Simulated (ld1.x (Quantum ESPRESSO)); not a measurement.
# Nd: generating and testing a TM potential

Do these settings give a usable potential? It is generated, then checked for transferability, scattering, ghosts and hardness.

Method: ld1.x (Quantum ESPRESSO) 7.5, revPBE, scalar-relativistic.

1 further run of the same task is left out (set aside as unsound or not needed).

### Step 1. The design

Typed settings, in words:

```
element                        : neodymium (Nd, Z = 60)
type                           : norm-conserving Troullier–Martins (Kleinman–Bylander form)
frozen core                    : [Kr] 4d10
valence charge                 : 14
reference configuration        : 4f4 5s2 5p6 5d0 6s2 6p0
partial waves                  : 5s (bound): rc 2.30 bohr; 5p (bound): rc 2.06 bohr; 5d (bound, empty): rc 2.54 bohr; 4f (bound): rc 0.92 bohr
occupied shells without a wave : 6s
local potential                : all-electron potential smoothed inside 2.06 bohr (lloc = -1)
core correction                : Bessel-smoothed model core inside 0.60 bohr
```

The outer shells as boxes (Hund's rule for the drawing; the calculation is spin-unpolarised):

```
[Kr] core
4d [↑↓][↑↓][↑↓][↑↓][↑↓]
4f [↑ ][↑ ][↑ ][↑ ][  ][  ][  ]
5s [↑↓]
5p [↑↓][↑↓][↑↓]
5d [  ][  ][  ][  ][  ]
6s [↑↓]
6p [  ][  ][  ]
```

### Step 2. Generation

Nd.in reads:

```
 &input
   title='Nd', zed=60., rel=1, dft='REVPBE', iswitch=3,
   config='[Xe] 4f4 5d0 6s2 6p0',
   nld=4, rlderiv=2.75, eminld=-5.0, emaxld=5.0, deld=0.02
 /
 &inputp
   pseudotype=2, tm=.true., lloc=-1, rcloc=2.06,
   nlcc=.true., new_core_ps=.true., rcore=0.60,
   file_pseudopw='Nd.UPF', file_wfcaegen='ae.wfc', file_wfcncgen='nc.wfc', file_beta='beta', file_chi='chi'
 /
4
5S  1  0   2.00   0.00  2.30  2.30  0.0
5P  2  1   6.00   0.00  2.06  2.06  0.0
5D  3  2   0.00   0.00  2.54  2.54  0.0
4F  4  3   4.00   0.00  0.92  0.92  0.0
 &test
   configts(1)='4f4 5s2 5p6 5d0 6s2 6p0'
 /
```

Launch:

```
$ ld1.x < Nd.in > Nd.out
```

The output, Nd.out (without the banner and most projector matrices):

```text
     Program LD1 v.7.5
     --------------------------- All-electron run ----------------------------

     Nd
     scalar relativistic calculation

     atomic number is 60.00
     dft =REVPBE   lsd =0 sic =0 latt =0  beta=0.20 tr2=1.0E-14
     Exchange-correlation= REVPBE
                           (   1   4   4   4   0   0   0)
     mesh =1257 r(mesh) = 100.04854 a.u. xmin = -7.00 dx = 0.01250
     1 Ry =  13.60569312 eV, c = 137.03599908

     n l     nl                  e(Ry)          e(Ha)          e(eV)
     1 0     1S 1( 2.00)     -3190.2190     -1595.1095    -43405.1402
     2 0     2S 1( 2.00)      -515.9982      -257.9991     -7020.5137
     2 1     2P 1( 6.00)      -461.2162      -230.6081     -6275.1665
     3 0     3S 1( 2.00)      -111.9510       -55.9755     -1523.1712
     3 1     3P 1( 6.00)       -94.6785       -47.3393     -1288.1670
     4 0     4S 1( 2.00)       -22.2660       -11.1330      -302.9446
     4 1     4P 1( 6.00)       -16.6108        -8.3054      -226.0012
     3 2     3D 1(10.00)       -70.7398       -35.3699      -962.4639
     5 0     5S 1( 2.00)        -2.9741        -1.4870       -40.4642
     5 1     5P 1( 6.00)        -1.6239        -0.8119       -22.0936
     4 2     4D 1(10.00)        -8.5758        -4.2879      -116.6792
     4 3     4F 1( 4.00)        -0.1270        -0.0635        -1.7285
     5 2     5D 1( 0.00)        -0.1378        -0.0689        -1.8742
     6 0     6S 1( 2.00)        -0.2541        -0.1270        -3.4572
     6 1     6P 1( 0.00)        -0.0902        -0.0451        -1.2279

     final scf error:  7.4E-15 reached in  35 iterations

     Etot =  -19248.530548 Ry,   -9624.265274 Ha, -261889.599699 eV

     Ekin =   20487.873775 Ry,   10243.936888 Ha,  278751.723331 eV
     Encl =  -46750.005431 Ry,  -23375.002715 Ha, -636066.227392 eV
     Eh   =    7458.419333 Ry,    3729.209666 Ha,  101476.964622 eV
     Exc  =    -444.818225 Ry,    -222.409112 Ha,   -6052.060260 eV

     normalization and overlap integrals

     s(1S/1S) =  1.000000  <r> =   0.0236  <r2> =    0.0008  r(max) =   0.0151
     s(2S/2S) =  1.000000  <r> =   0.1010  <r2> =    0.0120  r(max) =   0.0857
     s(2P/2P) =  1.000000  <r> =   0.0888  <r2> =    0.0096  r(max) =   0.0693
     s(3S/3S) =  1.000000  <r> =   0.2663  <r2> =    0.0810  r(max) =   0.2449
     s(3P/3P) =  1.000000  <r> =   0.2645  <r2> =    0.0811  r(max) =   0.2389
     s(4S/4S) =  1.000000  <r> =   0.6073  <r2> =    0.4160  r(max) =   0.5659
     s(4P/4P) =  1.000000  <r> =   0.6431  <r2> =    0.4702  r(max) =   0.5875
     s(3D/3D) =  1.000000  <r> =   0.2417  <r2> =    0.0688  r(max) =   0.1956
     s(5S/5S) =  1.000000  <r> =   1.4731  <r2> =    2.4409  r(max) =   1.3240
     s(5P/5P) =  1.000000  <r> =   1.7274  <r2> =    3.3921  r(max) =   1.5003
     s(4D/4D) =  1.000000  <r> =   0.7070  <r2> =    0.5801  r(max) =   0.6176
     s(4F/4F) =  1.000002  <r> =   1.1289  <r2> =    1.8405  r(max) =   0.6657
     s(5D/5D) =  1.000000  <r> =   3.3384  <r2> =   13.9574  r(max) =   2.2104
     s(6S/6S) =  1.000000  <r> =   4.4622  <r2> =   22.6046  r(max) =   3.8311
     s(6P/6P) =  1.000000  <r> =   6.2246  <r2> =   44.6489  r(max) =   5.0438

     ------------------------ End of All-electron run ------------------------

     --------------------- Generating NC pseudopotential ---------------------

      Generating local potential from pseudized AE potential:
      Matching radius rcloc =   2.0600

      Local pseudo, rcloc= 2.076 Estimated cut-off energy=     5.83 Ry

      Computing core charge for nlcc:

       r > 0.60 : true rho core
      Core charge pseudized with two Bessel functions
      Integrated core pseudo-charge :  23.53

      Wfc   5S  rcut= 2.295  Using Troullier-Martins method

      Wfc   5P  rcut= 2.076  Using Troullier-Martins method

      Wfc   5D  rcut= 2.536  Using Troullier-Martins method

      Wfc   4F  rcut= 0.910  Using Troullier-Martins method

     ------------------- End of pseudopotential generation -------------------

     [... the all-electron block is printed once more ...]


     Computing logarithmic derivative in   2.75089
     Computing logarithmic derivative in   2.75089
     Computing the partial wave expansion
     R is outside the sphere for l=    0 j= 0.00
     R is outside the sphere for l=    1 j= 0.00
     R is outside the sphere for l=    2 j= 0.00
     R is outside the sphere for l=    3 j= 0.00

     ---------------------- Testing the pseudopotential ----------------------

     Nd
     scalar relativistic calculation

     atomic number is 60.00   valence charge is 14.00
     dft =REVPBE   lsd =0 sic =0 latt =0  beta=0.20 tr2=1.0E-14
     mesh =1257 r(mesh) = 100.04854 xmin = -7.00 dx = 0.01250

     n l     nl             e AE (Ry)        e PS (Ry)    De AE-PS (Ry)
     4 3     4F   1( 4.00)       -0.12704       -0.12678       -0.00027
     1 0     5S   1( 2.00)       -2.97406       -2.97406       -0.00000
     2 1     5P   1( 6.00)       -1.62385       -1.62386        0.00001
     3 2     5D   1( 0.00)       -0.13775       -0.13775       -0.00000
     2 0     6S   1( 2.00)       -0.25410       -0.27264        0.01854  !
     3 1     6P   1( 0.00)       -0.09025       -0.09085        0.00060

     eps = 8.5E-15  iter = 16

     Etot =  -19248.530548 Ry,   -9624.265274 Ha, -261889.599699 eV
     Etotps =  -180.330798 Ry,     -90.165399 Ha,   -2453.525500 eV

     Ekin =     115.028857 Ry,      57.514429 Ha,    1565.047334 eV
     Encl =    -249.646317 Ry,    -124.823159 Ha,   -3396.611183 eV
     Ehrt =     102.143037 Ry,      51.071519 Ha,    1389.726822 eV
     Ecxc =     -85.399633 Ry,     -42.699817 Ha,   -1161.921204 eV
     (Ecc =     -64.037292 Ry,     -32.018646 Ha,    -871.271741 eV)
     Epseu=     -62.456742 Ry,     -31.228371 Ha,    -849.767270 eV

     ---------------------- End of pseudopotential test ----------------------
```

It took 2.1 s on 1 thread, shared host. (Generation and the later configuration tests together.)

Partial waves on a coarse radial grid (AE all-electron, PS pseudo):

| r (bohr) | 5d AE | 5d PS | 5s AE | 5s PS |
| --- | --- | --- | --- | --- |
| 0.127 | 0.1438 | 0.0007 | 0.0885 | 0.1023 |
| 0.254 | 0.0488 | 0.0054 | 0.2219 | 0.2046 |
| 0.381 | -0.1466 | 0.0177 | -0.3510 | 0.3065 |
| 0.508 | -0.2336 | 0.0400 | -0.5131 | 0.4079 |
| 0.635 | -0.2053 | 0.0736 | -0.2592 | 0.5078 |
| 0.762 | -0.1109 | 0.1181 | 0.1382 | 0.6047 |
| 0.889 | 0.0078 | 0.1717 | 0.5001 | 0.6954 |
| 1.016 | 0.1265 | 0.2315 | 0.7594 | 0.7752 |
| 1.143 | 0.2335 | 0.2938 | 0.9103 | 0.8379 |
| 1.270 | 0.3243 | 0.3547 | 0.9716 | 0.8769 |
| 1.397 | 0.3980 | 0.4107 | 0.9672 | 0.8870 |
| 1.524 | 0.4555 | 0.4591 | 0.9191 | 0.8663 |
| 1.651 | 0.4984 | 0.4984 | 0.8450 | 0.8173 |
| 1.778 | 0.5290 | 0.5281 | 0.7582 | 0.7470 |
| 1.905 | 0.5492 | 0.5485 | 0.6678 | 0.6647 |
| 2.032 | 0.5609 | 0.5606 | 0.5798 | 0.5792 |
| 2.159 | 0.5660 | 0.5659 | 0.4975 | 0.4975 |
| 2.286 | 0.5658 | 0.5658 | 0.4231 | 0.4231 |
| 2.413 | 0.5616 | 0.5616 | 0.3570 | 0.3570 |
| 2.540 | 0.5545 | 0.5545 | 0.2995 | 0.2995 |
| 2.667 | 0.5451 | 0.5451 | 0.2500 | 0.2500 |
| 2.794 | 0.5342 | 0.5342 | 0.2079 | 0.2079 |
| 2.921 | 0.5223 | 0.5223 | 0.1722 | 0.1722 |
| 3.048 | 0.5097 | 0.5097 | 0.1423 | 0.1423 |
| 3.175 | 0.4968 | 0.4968 | 0.1173 | 0.1173 |
| 3.302 | 0.4837 | 0.4837 | 0.0965 | 0.0965 |

(Continued in part 2 of 2.)
